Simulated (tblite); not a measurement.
# C5H13OPSi2: the cost of one run

Computed with tblite 0.8.0 and PySCF 2.14.0, with density-fitted response routines of our own, on a single molecule in the gas phase. Atoms count from 0, in the outputs and in this text.

## 1. Starting geometry

22 atoms, charge 0, multiplicity 1; geometry from: force field or distance geometry start.

Bonds of the start (Å): P0–Si1 2.19, Si1–C2 1.87, C2–Si3 1.87, Si3–O4 1.68, O4–C5 1.40, C5–C6 1.48, C6–C7 1.50, Si3–C8 1.87, C8–Si1 1.88, C7–C5 1.52, P0–H9 1.45, P0–H10 1.47, Si1–H11 1.48, C2–H12 1.10, C2–H13 1.10, Si3–H14 1.49, C5–H15 1.13, C6–H16 1.13, C6–H17 1.09, C7–H18 1.12, C7–H19 1.10, C8–H20 1.10, C8–H21 1.10.

## 2. Geometry optimisation with GFN2-xTB

What the job is given:

```
{"job": {"kind": "relax", "xc": "GFN2-xTB", "basis": "xTB"}, "charge": 0, "multiplicity": 1}
P      4.536400     0.402700    -0.546500
Si     2.595700    -0.146200     0.302800
C      1.312500     1.218700     0.271000
Si     0.077700    -0.168800     0.073400
O     -1.332700     0.155300    -0.786300
C     -2.357900     0.167000     0.167700
C     -3.665900     0.813300    -0.079600
C     -3.533300    -0.666900    -0.316600
C      1.433700    -1.092700    -0.826500
H      5.220400    -0.811300    -0.933400
H      5.286900     1.038000     0.542300
H      2.616900    -0.719800     1.663100
H      1.389800     1.856400    -0.624000
H      1.149400     1.736800     1.230700
H     -0.215700    -0.898200     1.336200
H     -1.989700    -0.033900     1.214100
H     -4.239700     1.053500     0.868700
H     -3.880300     1.447800    -0.945800
H     -3.523500    -0.936400    -1.405400
H     -3.858000    -1.410800     0.430700
H      1.523400    -0.832700    -1.892400
H      1.443400    -2.152600    -0.546600
```

Command:

```sh
$ OMP_NUM_THREADS=1 python probes_run.py task.json out
```

One launch serves the whole session: the jobs run in the order shown.

Q: Estimate the wall time and peak memory of this first job on 1 thread of Intel Xeon at 2.50GHz, shared host.

About 11 s, with a peak of 0.18 GiB.
